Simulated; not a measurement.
# RbSn2: candidate structures, part 2 of 3

Which of 2 starting structures gives the lowest energy for RbSn2? Each is relaxed alike.

DFT PBE, scalar-relativistic, plane waves, PAW. The steps go on from the part before.

## 4. Full relaxation (candidate A)

Contents of input.yaml:

```yaml
crystal:
  lattice:
    - [4.6911266844, 0.0, 0.0]
    - [0.0, 8.5267132534, 0.0]
    - [0.0, 0.0, 7.3111598228]
  atoms:
    - { symbol: Rb, position: [0.0, 0.0, 0.0] }
    - { symbol: Rb, position: [0.5, 0.5, 0.5] }
    - { symbol: Sn, position: [0.2493329697, 0.4090953532, 0.0] }
    - { symbol: Sn, position: [0.7506670303, 0.5909046468, 0.0] }
    - { symbol: Sn, position: [0.7493329697, 0.0909046468, 0.5] }
    - { symbol: Sn, position: [0.2506670303, 0.9090953532, 0.5] }
basis:
  ecutwfc: 420
kpoints:
  mp_grid: { grid: [8, 6, 6] }
hamiltonian:
  xc: pbe
scf:
  occupations: { method: gaussian, width: 0.1 }
output:
  forces: true
  stress: true
  eigenvalues: true
relax:
  adjacent_minimum: "off"
  f_tol: 0.01
  max_steps: 80
  cell: { stress_tol: 0.05 }
```

On the command line:

```bash
dft run input.yaml --threads 1 --pin off --max-ram 2560MiB --backend cpu --events-out ev --progress --plain --runs-dir out
```

The log of the run:

```text
Warning: RAYON_NUM_THREADS=1 ignored (pool sized by the plan → 1); use --threads N
Engine: dft, aarch64-unknown-linux-gnu
Pseudopotentials: kind: paw
Pseudopotential: Rb, paw, valence charge 9, recommended cutoff 420 eV (normal), Rb.paw
Pseudopotential: Sn, paw, valence charge 14, recommended cutoff 420 eV (normal), Sn.paw
Functional definition: PBE
  parameter kappa = 0.804
  parameter beta = 0.06672455060314922
  exchange = pbe_x(kappa = kappa, mu = beta*pi^2/3)
  correlation = pbe_c(beta = beta)
Crystal: 6 atoms, lattice volume = 292.446 Å³
Basis set: ecut = 420 eV, 5711 PW (Γ), exchange–correlation on 64×120×100 points (8 copies of the dense FFT grid, shifted against one another)
Bands: 45, of which v1, the nominal top of the filled ones, is band 37 counted from 1 (36 counted from 0)
Symmetry: 8 space group operations
Space group: Pnnm (ITA 58), of the structure as read, at distance tolerance 6.6e-5 Å
k-points: 80 of 288
Non-local potential: Rb, projectors of the file, l = 0: 3, l = 1: 2, l = 2: 2
Non-local potential: Sn, projectors of the file, l = 0: 2, l = 1: 2, l = 2: 2, l = 3: 2
PAW form: soft (Blöchl's): semilocal exchange-correlation on the pseudo side does not see the compensation charge
PAW one-centre angular grid: Rb, 110 points (default); XC on 64 Gauss nodes
PAW one-centre angular grid: Sn, 590 points (default); XC on 64 Gauss nodes
Initial density: superposition of atomic densities (neutral atoms: chi_scale 0, normalization atom), corrected by the library's trained network
Initial wavefunctions: pseudopotential atomic-orbital guess
Functional: x = pbe(κ = 0.804, μ = 0.2195149727645171), c = pbe(β = 0.06672455060314922)
SCF iter   1: F=—  HF=-30630.838083 eV  |F-HF|=—  |Δ(HF+E_count)|=         —  Δρ=2.27e-3  dr2=3.60e-2  ethr=1.77e-3  ⟨swp⟩=8.8  Hψ=16687  notcnv=0  defer=14
preconditioner: auto → LDOS  [metal: Δε(μ)=0.024 eV  Ē_g=9.112 eV  σ=0.100 eV  W_gap=0.13  n_scr=50 (ndim 8)  ℏωp=11.9 eV  f_vac=0.077  D(μ)=3.95/eV (n_scr^D=16)  β→1.0]
SCF iter   2: F=—  HF=-30630.828257 eV  |F-HF|=—  |Δ(HF+E_count)|=   9.83e-3  Δρ=1.23e-3  dr2=4.72e-3  ethr=4.86e-5  ⟨swp⟩=2.0  Hψ=7165  notcnv=0  defer=18
SCF iter   3: F=—  HF=-30630.828897 eV  |F-HF|=—  |Δ(HF+E_count)|=   6.41e-4  Δρ=6.64e-4  dr2=2.04e-3  ethr=6.38e-6  ⟨swp⟩=2.0  Hψ=6269  notcnv=0  defer=18
SCF iter   4: F=—  HF=-30630.828308 eV  |F-HF|=—  |Δ(HF+E_count)|=   5.90e-4  Δρ=1.88e-4  dr2=2.26e-4  ethr=2.76e-6  ⟨swp⟩=2.0  Hψ=6231  notcnv=0  defer=18
SCF iter   5: F=—  HF=-30630.828263 eV  |F-HF|=—  |Δ(HF+E_count)|=   4.45e-5  Δρ=4.22e-5  dr2=9.97e-6  ethr=3.05e-7  ⟨swp⟩=3.0  Hψ=6375  notcnv=0  defer=18
SCF iter   6: F=—  HF=-30630.828210 eV  |F-HF|=—  |Δ(HF+E_count)|=   5.34e-5  Δρ=9.32e-6  dr2=2.99e-7  ethr=1.35e-8  ⟨swp⟩=2.0  Hψ=6266  notcnv=0  defer=18
SCF iter   7: F=-30630.828210 eV  HF=-30630.828210 eV  |F-HF|=5.66e-9  |Δ(HF+E_count)|=   3.09e-8  Δρ=2.13e-6  dr2=1.63e-8  ethr=1.35e-10  ⟨swp⟩=12.1  Hψ=18615  notcnv=0
SCF 1 converged in 7 iterations: F = -30630.828210 eV  dr2 = 1.63e-8
relax step   1: F+E_penalty+E_count = -30630.82821007 eV  Δ(F+E_penalty+E_count) = +0.000e0 eV  max|allowed force component| = 6.509e-2 eV/Å  Δτ_max = 0.0000 Å  P = -0.064 GPa  Ω = 292.446 Å³  (7 SCF iters, dr2 threshold 1.00e-7 eV, accepted)
Crystal: 6 atoms, lattice volume = 291.826 Å³
Basis set: ecut = 420 eV, 5719 PW (Γ), exchange–correlation on 64×120×100 points (8 copies of the dense FFT grid, shifted against one another)
Initial density: handed on by an earlier stage of this run
Initial wavefunctions: those handed on with the density
iter 1 solved again at ethr=3.43e-7 eV; its pass at ethr=3.10e-3 eV (dr2=2.54e-4 eV) is discarded
SCF iter   1: F=—  HF=-30630.832817 eV  |F-HF|=—  |Δ(HF+E_count)|=         —  Δρ=2.37e-4  dr2=2.75e-4  ethr=3.43e-7  ⟨swp⟩=3.1  Hψ=20935  notcnv=0
preconditioner: auto → LDOS  [metal: Δε(μ)=0.025 eV  Ē_g=9.138 eV  σ=0.100 eV  W_gap=0.14  n_scr=42 (ndim 8)  ℏωp=11.9 eV  f_vac=0.076  D(μ)=4.20/eV (n_scr^D=20)  β→1.0]
SCF iter   2: F=—  HF=-30630.832785 eV  |F-HF|=—  |Δ(HF+E_count)|=   3.13e-5  Δρ=1.32e-4  dr2=5.37e-5  ethr=3.43e-7  ⟨swp⟩=2.0  Hψ=6417  notcnv=0
SCF iter   3: F=—  HF=-30630.832782 eV  |F-HF|=—  |Δ(HF+E_count)|=   3.81e-6  Δρ=6.32e-5  dr2=1.88e-5  ethr=7.25e-8  ⟨swp⟩=2.0  Hψ=6420  notcnv=0
SCF iter   4: F=—  HF=-30630.832776 eV  |F-HF|=—  |Δ(HF+E_count)|=   5.50e-6  Δρ=2.18e-5  dr2=2.18e-6  ethr=2.54e-8  ⟨swp⟩=2.0  Hψ=6402  notcnv=0
SCF iter   5: F=-30630.832775 eV  HF=-30630.832776 eV  |F-HF|=1.71e-7  |Δ(HF+E_count)|=   5.09e-7  Δρ=6.41e-6  dr2=2.34e-7  ethr=6.00e-10  ⟨swp⟩=8.5  Hψ=17426  notcnv=0
SCF 2 converged in 5 iterations: F = -30630.832775 eV  dr2 = 2.34e-7
relax step   2: F+E_penalty+E_count = -30630.83277549 eV  Δ(F+E_penalty+E_count) = -4.565e-3 eV  max|allowed force component| = 1.970e-3 eV/Å  Δτ_max = 0.0026 Å  P = +0.073 GPa  Ω = 291.826 Å³  energy of the carried Pulay correction = +4.043e-5 eV  (5 SCF iters, dr2 threshold 4.44e-7 eV, accepted)
Crystal: 6 atoms, lattice volume = 293.388 Å³
Basis set: ecut = 420 eV, 5767 PW (Γ), exchange–correlation on 64×120×100 points (8 copies of the dense FFT grid, shifted against one another)
iter 1 solved again at ethr=3.78e-7 eV; its pass at ethr=3.10e-3 eV (dr2=2.80e-4 eV) is discarded
SCF iter   1: F=—  HF=-30630.833934 eV  |F-HF|=—  |Δ(HF+E_count)|=         —  Δρ=1.61e-4  dr2=2.14e-4  ethr=3.78e-7  ⟨swp⟩=3.2  Hψ=19436  notcnv=0
preconditioner: auto → LDOS  [metal: Δε(μ)=0.024 eV  Ē_g=9.136 eV  σ=0.100 eV  W_gap=0.13  n_scr=50 (ndim 8)  ℏωp=11.9 eV  f_vac=0.079  D(μ)=4.33/eV (n_scr^D=20)  β→1.0]
SCF iter   2: F=—  HF=-30630.833873 eV  |F-HF|=—  |Δ(HF+E_count)|=   6.07e-5  Δρ=1.01e-4  dr2=3.33e-5  ethr=2.89e-7  ⟨swp⟩=2.0  Hψ=6421  notcnv=0
SCF iter   3: F=—  HF=-30630.833826 eV  |F-HF|=—  |Δ(HF+E_count)|=   4.71e-5  Δρ=4.91e-5  dr2=1.22e-5  ethr=4.50e-8  ⟨swp⟩=2.0  Hψ=6419  notcnv=0
SCF iter   4: F=—  HF=-30630.833823 eV  |F-HF|=—  |Δ(HF+E_count)|=   3.07e-6  Δρ=1.66e-5  dr2=2.13e-6  ethr=1.65e-8  ⟨swp⟩=2.4  Hψ=6227  notcnv=0
SCF iter   5: F=—  HF=-30630.833823 eV  |F-HF|=—  |Δ(HF+E_count)|=   5.28e-7  Δρ=4.20e-6  dr2=1.18e-7  ethr=2.88e-9  ⟨swp⟩=3.0  Hψ=6718  notcnv=0
SCF iter   6: F=-30630.833823 eV  HF=-30630.833823 eV  |F-HF|=8.22e-10  |Δ(HF+E_count)|=   1.88e-8  Δρ=7.54e-7  dr2=2.88e-9  ethr=8.60e-11  ⟨swp⟩=7.9  Hψ=16180  notcnv=0
SCF 3 converged in 6 iterations: F = -30630.833823 eV  dr2 = 2.88e-9
relax step   3: F+E_penalty+E_count = -30630.83382258 eV  Δ(F+E_penalty+E_count) = -1.047e-3 eV  max|allowed force component| = 1.454e-3 eV/Å  Δτ_max = 0.0010 Å  P = +0.036 GPa  Ω = 293.388 Å³  energy of the carried Pulay correction = -6.130e-5 eV  (6 SCF iters, dr2 threshold 6.37e-8 eV, accepted)
Crystal: 6 atoms, lattice volume = 294.658 Å³
Basis set: ecut = 420 eV, 5815 PW (Γ), exchange–correlation on 64×120×100 points (8 copies of the dense FFT grid, shifted against one another)
iter 1 solved again at ethr=7.52e-8 eV; its pass at ethr=3.10e-3 eV (dr2=5.57e-5 eV) is discarded
SCF iter   1: F=—  HF=-30630.833973 eV  |F-HF|=—  |Δ(HF+E_count)|=         —  Δρ=1.33e-4  dr2=7.54e-5  ethr=7.52e-8  ⟨swp⟩=3.2  Hψ=19273  notcnv=0
preconditioner: auto → LDOS  [metal: Δε(μ)=0.027 eV  Ē_g=9.135 eV  σ=0.100 eV  W_gap=0.15  n_scr=50 (ndim 8)  ℏωp=11.8 eV  f_vac=0.080  D(μ)=4.37/eV (n_scr^D=20)  β→1.0]
SCF iter   2: F=—  HF=-30630.833962 eV  |F-HF|=—  |Δ(HF+E_count)|=   1.07e-5  Δρ=4.06e-5  dr2=4.44e-6  ethr=7.52e-8  ⟨swp⟩=2.0  Hψ=6423  notcnv=0
SCF iter   3: F=—  HF=-30630.833901 eV  |F-HF|=—  |Δ(HF+E_count)|=   6.07e-5  Δρ=2.39e-5  dr2=1.81e-6  ethr=6.00e-9  ⟨swp⟩=2.0  Hψ=6433  notcnv=0
SCF iter   4: F=—  HF=-30630.833901 eV  |F-HF|=—  |Δ(HF+E_count)|=   6.34e-7  Δρ=5.42e-6  dr2=1.10e-7  ethr=2.45e-9  ⟨swp⟩=2.0  Hψ=6414  notcnv=0
SCF iter   5: F=—  HF=-30630.833901 eV  |F-HF|=—  |Δ(HF+E_count)|=   8.78e-8  Δρ=1.73e-6  dr2=1.20e-8  ethr=1.49e-10  ⟨swp⟩=2.0  Hψ=6456  notcnv=0
SCF iter   6: F=-30630.833901 eV  HF=-30630.833901 eV  |F-HF|=1.89e-10  |Δ(HF+E_count)|=  8.59e-10  Δρ=5.15e-7  dr2=9.14e-10  ethr=1.12e-11  ⟨swp⟩=7.1  Hψ=15306  notcnv=0
SCF 4 converged in 6 iterations: F = -30630.833901 eV  dr2 = 9.14e-10
relax step   4: F+E_penalty+E_count = -30630.83390093 eV  Δ(F+E_penalty+E_count) = -7.835e-5 eV  max|allowed force component| = 6.384e-3 eV/Å  Δτ_max = 0.0034 Å  P = +0.001 GPa  Ω = 294.658 Å³  energy of the carried Pulay correction = -1.437e-4 eV  (6 SCF iters, dr2 threshold 8.30e-9 eV, accepted)
Initial wavefunctions: pseudopotential atomic-orbital guess (no wavefunctions were taken with the density)
iter 1 solved again at ethr=1.10e-7 eV; its pass at ethr=3.10e-3 eV (dr2=8.17e-5 eV) is discarded
SCF iter   1: F=—  HF=-30630.834066 eV  |F-HF|=—  |Δ(HF+E_count)|=         —  Δρ=8.81e-6  dr2=3.55e-8  ethr=1.10e-7  ⟨swp⟩=4.0  Hψ=28419  notcnv=0
preconditioner: auto → LDOS  [metal: Δε(μ)=0.001 eV  Ē_g=9.134 eV  σ=0.100 eV  W_gap=0.01  n_scr=50 (ndim 8)  ℏωp=11.8 eV  f_vac=0.080  D(μ)=4.37/eV (n_scr^D=20)  β→1.0]
SCF iter   2: F=—  HF=-30630.834020 eV  |F-HF|=—  |Δ(HF+E_count)|=   4.58e-5  Δρ=1.55e-6  dr2=5.44e-9  ethr=4.80e-11  ⟨swp⟩=3.1  Hψ=7713  notcnv=0
SCF iter   3: F=—  HF=-30630.834020 eV  |F-HF|=—  |Δ(HF+E_count)|=   1.88e-9  Δρ=6.02e-7  dr2=8.89e-10  ethr=7.35e-12  ⟨swp⟩=2.0  Hψ=6420  notcnv=0
SCF iter   4: F=-30630.834020 eV  HF=-30630.834020 eV  |F-HF|=1.82e-11  |Δ(HF+E_count)|=  3.46e-10  Δρ=1.02e-7  dr2=2.59e-11  ethr=1.00e-12  ⟨swp⟩=7.2  Hψ=19864  notcnv=0
SCF 5 converged in 4 iterations: F = -30630.834020 eV  dr2 = 2.59e-11
relax step   5: F+E_penalty+E_count = -30630.83401977 eV  Δ(F+E_penalty+E_count) = -1.188e-4 eV  max|allowed force component| = 6.407e-3 eV/Å  Δτ_max = 0.0000 Å  P = +0.002 GPa  Ω = 294.658 Å³  stress off target by 5.87e-3 GPa  SCF on the basis re-selected at this cell (its energy is not comparable with the rows above)  (4 SCF iters)
basis re-selected at this cell: Δ(F+E_penalty+E_count) = -1.188e-4 eV, ΔP = +0.000 GPa vs the last step (what re-selecting the basis moved, of the pressure what is left beyond the Pulay correction that the steps carried, after the strain that the cell walked since its last selection, with what the two solves' SCF thresholds leave and, on support functions, any second-order correction that the steps lacked; it is no measure of the basis error at this ecutwfc). This SCF's stress stands 5.87e-3 GPa from its target on what of the cell is left free (relax.cell.stress_tol is 5.00e-2 GPa) and its largest allowed force component is 6.41e-3 eV/Å (relax.f_tol is 1.00e-2 eV/Å): within both
SCF converged after 4 iterations
Free energy (F): -30630.834020 eV
Harris-Foulkes:  -30630.834020 eV  (|F-HF|=1.82e-11)
Internal energy: -30630.812153 eV  (E = F + TS)
E sigma→0 (E₀):  -30630.823086 eV
Entropy (-TS):   -0.021867 eV (-3.645 meV/atom)
Fermi energy:    4.266446 eV
--- Per-component energies (eV) ---
  E_band       = -847.926608
  E_kinetic    = 1127.627879
  E_local      = -7076.537268  (includes V_loc(G=0)·N_el)
  E_nonlocal   = 216.373905
  E_hartree    = 3515.107178
  E_xc         = -1787.619610
  E_vxc        = -652.608501  (∫ρ·V_xc dr)
  E_paw        = -21779.731174  (= ΣΔE_a)
  E_vpaw       = -1492.997215  (= ΣTr[D̂ρ^β])
  E_aug_tail   = -0.000003  (compensation charges beyond the density's cutoff)
  E_ewald      = -4846.033058
  E_smearing   = -0.021867  (= −TS)
  E_closure    = 0.000000  (closes the sum)
  Σ components = -30630.834020   (vs F -30630.834020, Δ=0.00e0)
--- Forces (eV/Å), atoms counted from 1 ---
  atom   1  Rb     0.00000000     0.00000000     0.00000000
  atom   2  Rb     0.00000000    -0.00000000     0.00000000
  atom   3  Sn    -0.00129884    -0.00640721     0.00000000
  atom   4  Sn     0.00129884     0.00640721     0.00000000
  atom   5  Sn    -0.00129884     0.00640721     0.00000000
  atom   6  Sn     0.00129884    -0.00640721     0.00000000
  max |Σ_I F_I| component: 4.34e-19 eV/Å
--- Stress (GPa, compression-positive) ---
        0.000833       0.000000       0.000000
        0.000000       0.005869       0.000000
        0.000000       0.000000      -0.001860
  P = ⅓ Tr σ = 0.0016 GPa (0.016 kbar)
--- Band table (eV; the first three rows and the last of 80) ---
  k-point 0: bands = ["-23.5102", "-23.5099", "-17.0838", "-17.0836", "-16.9993", "-16.9992", "-16.9545", "-16.9541", "-16.9242", "-16.9236", "-16.9141", "-16.9137", "-16.8535", "-16.8521", "-16.7690", "-16.7689", "-16.7586", "-16.7583", "-16.7495", "-16.7489", "-16.6587", "-16.6583", "-7.6371", "-7.6150", "-7.6112", "-7.6076", "-7.5962", "-7.5837", "-4.3987", "-4.2169", "-0.2189", "0.2523", "2.5826", "3.1251", "3.3282", "3.4579", "3.9697", "4.3879", "5.0051", "5.3879", "5.7804", "6.8645", "6.9157", "6.9847", "8.2398"]
  k-point 1: bands = ["-23.5102", "-23.5099", "-17.0838", "-17.0836", "-16.9993", "-16.9992", "-16.9545", "-16.9541", "-16.9242", "-16.9236", "-16.9140", "-16.9137", "-16.8534", "-16.8522", "-16.7690", "-16.7689", "-16.7585", "-16.7583", "-16.7494", "-16.7490", "-16.6586", "-16.6583", "-7.6356", "-7.6164", "-7.6111", "-7.6079", "-7.5998", "-7.5891", "-4.3701", "-4.2114", "-0.1953", "0.2102", "2.4821", "3.1082", "3.1484", "3.3255", "4.2391", "4.5138", "5.0521", "5.3361", "5.8641", "6.9367", "7.0648", "7.1109", "8.2861"]
  k-point 2: bands = ["-23.5101", "-23.5100", "-17.0837", "-17.0836", "-16.9994", "-16.9993", "-16.9544", "-16.9542", "-16.9240", "-16.9237", "-16.9139", "-16.9138", "-16.8532", "-16.8524", "-16.7690", "-16.7689", "-16.7585", "-16.7584", "-16.7493", "-16.7491", "-16.6586", "-16.6584", "-7.6314", "-7.6202", "-7.6105", "-7.6086", "-7.6063", "-7.6003", "-4.3030", "-4.2098", "-0.1261", "0.1050", "2.3484", "2.6593", "3.2044", "3.3089", "4.5274", "4.6872", "5.1196", "5.2397", "6.1678", "6.9530", "7.2993", "7.4698", "8.4135"]
  k-point 79: bands = ["-23.5061", "-23.5061", "-17.0621", "-17.0621", "-17.0561", "-17.0561", "-16.9334", "-16.9334", "-16.9323", "-16.9323", "-16.8859", "-16.8859", "-16.8854", "-16.8854", "-16.7885", "-16.7885", "-16.7882", "-16.7882", "-16.6624", "-16.6624", "-16.6612", "-16.6612", "-7.7185", "-7.7185", "-7.6128", "-7.6128", "-7.5852", "-7.5852", "-2.5561", "-2.5561", "-2.5372", "-2.5372", "2.7971", "2.7971", "2.9382", "2.9382", "4.2123", "4.2123", "4.5435", "4.5435", "6.9639", "6.9639", "7.7429", "7.7429", "8.3737"]
--- Relaxed structure (4 steps of the walk, 4 accepted, 1 SCFs on fresh bases) ---
  F+E_penalty+E_count = -30630.83401977 eV   max|allowed force component| = 6.407e-3 eV/Å   (the final SCF, on the basis selected at the relaxed cell)
  cell:  # Å, volume = 294.6582 Å³
    - [4.651767230437378, 0.0, 0.0]
    - [0.0, 8.624813967918069, 0.0]
    - [0.0, 0.0, 7.344307505878842]
  atoms:
    - { symbol: Rb, position: [2.8889706178979868e-21, 0.0, 0.0] }
    - { symbol: Rb, position: [0.5, 0.5, 0.5] }
    - { symbol: Sn, position: [0.24951194670408486, 0.4099017272902715, 0.0] }
    - { symbol: Sn, position: [0.7504880532959151, 0.5900982727097286, 0.0] }
    - { symbol: Sn, position: [0.7495119467040848, 0.09009827270972849, 0.5] }
    - { symbol: Sn, position: [0.25048805329591506, 0.9099017272902714, 0.5] }
```

It took 5 min on 1 thread of Arm Neoverse V2, shared host; peak memory 0.95 GiB.

The steps of the relaxation:

```
step  energy from step 1 (eV/cell)  largest force component (eV/Å)  pressure (GPa)  volume (Å³)
   1                        0.0000                          0.0651           -0.06       292.45
   2                       -0.0046                          0.0020            0.07       291.83
   3                       -0.0056                          0.0015            0.04       293.39
   4                       -0.0057                          0.0064            0.00       294.66
   5                       -0.0058                          0.0064            0.00       294.66
```

Step 1 is the start. Step 5 repeats the geometry before it on a plane-wave basis chosen anew for that cell, so its energy need not be comparable with the rows above.

|  | before | after | change |
| --- | --- | --- | --- |
| a (Å) | 4.691 | 4.652 | -0.8 % |
| b (Å) | 8.527 | 8.625 | +1.2 % |
| c (Å) | 7.311 | 7.344 | +0.5 % |
| volume (Å³/atom) | 48.74 | 49.11 | +0.8 % |
| shortest distance (Å) | 2.806 | 2.794 | -0.5 % |
| space group (0.01 Å) | Pnnm | Pnnm | same |

Forces and stress were held to the start's 8 operations: a distortion of lower symmetry was not tested.

## 5. Candidate B: cubic Laves (C15) type (Fd-3m, No. 227)

It takes space group Fd-3m (No. 227, cubic). The conventional cell has a = 9.071 Å, b = 9.071 Å, c = 9.071 Å, α = 90.00°, β = 90.00°, γ = 90.00°. Around Rb (site symmetry -43m) lie 12 Sn at 3.76 Å and 4 Rb at 3.93 Å. Sn (site symmetry -3m) has 6 Sn at 3.21 Å as nearest neighbours.

```cif
data_structure
_symmetry_space_group_name_H-M 'P 1'
_symmetry_Int_Tables_number 1
_cell_length_a 6.4139
_cell_length_b 6.4139
_cell_length_c 6.4139
_cell_angle_alpha 60.000
_cell_angle_beta 60.000
_cell_angle_gamma 60.000
_cell_volume 186.58
loop_
_atom_site_label
_atom_site_type_symbol
_atom_site_fract_x
_atom_site_fract_y
_atom_site_fract_z
_atom_site_occupancy
Rb1 Rb 0.00000 0.00000 0.00000 1
Rb2 Rb 0.25000 0.25000 0.25000 1
Sn1 Sn 0.62500 0.62500 0.62500 1
Sn2 Sn 0.12500 0.62500 0.62500 1
Sn3 Sn 0.62500 0.62500 0.12500 1
Sn4 Sn 0.62500 0.12500 0.62500 1
```

## 6. Probe: one point at the start (candidate B)

Contents of input.yaml:

```yaml
crystal:
  lattice:
    - [0.0, 4.5353194989, 4.5353194989]
    - [4.5353194989, 0.0, 4.5353194989]
    - [4.5353194989, 4.5353194989, 0.0]
  atoms:
    - { symbol: Rb, position: [0.0, 0.0, 0.0] }
    - { symbol: Rb, position: [0.25, 0.25, 0.25] }
    - { symbol: Sn, position: [0.625, 0.625, 0.625] }
    - { symbol: Sn, position: [0.125, 0.625, 0.625] }
    - { symbol: Sn, position: [0.625, 0.625, 0.125] }
    - { symbol: Sn, position: [0.625, 0.125, 0.625] }
basis:
  ecutwfc: 420
kpoints:
  mp_grid: { grid: [4, 4, 4] }
hamiltonian:
  xc: pbe
scf:
  occupations: { method: gaussian, width: 0.1 }
  lower_state_search: "off"
output:
  forces: true
  stress: true
  eigenvalues: true
```

On the command line:

```bash
dft run input.yaml --threads 1 --pin off --max-ram 2560MiB --backend cpu --events-out ev --progress --plain --runs-dir out
```

The log of the run (excerpt; [...] marks lines left out):

```text
[...]
SCF converged after 7 iterations
Free energy (F): -30632.130416 eV
[...]
E sigma→0 (E₀):  -30632.106307 eV
Entropy (-TS):   -0.048218 eV (-8.036 meV/atom)
Fermi energy:    9.246386 eV
[...]
--- Forces (eV/Å), atoms counted from 1 ---
  atom   1  Rb     0.00000000    -0.00000000     0.00000000
  atom   2  Rb     0.00000000    -0.00000000     0.00000000
  atom   3  Sn     0.00000000    -0.00000000     0.00000000
  atom   4  Sn     0.00000000    -0.00000000     0.00000000
  atom   5  Sn     0.00000000    -0.00000000    -0.00000000
  atom   6  Sn     0.00000000    -0.00000000    -0.00000000
[...]
--- Stress (GPa, compression-positive) ---
        2.274285       0.000000       0.000000
        0.000000       2.274285       0.000000
        0.000000      -0.000000       2.274285
  P = ⅓ Tr σ = 2.2743 GPa (22.743 kbar)
--- Band table (eV; the first three rows and the last of 8) ---
[...]
```

Wall time 4.1 s (1 thread of Arm Neoverse V2, shared host); peak memory 0.42 GiB.

Read-out: pressure 2.3 GPa, largest force 0.00 eV/Å, gap on this mesh none (metal). By this gap the next run takes a mesh of 8×8×8.

(Part 2 of 3 ends here.)
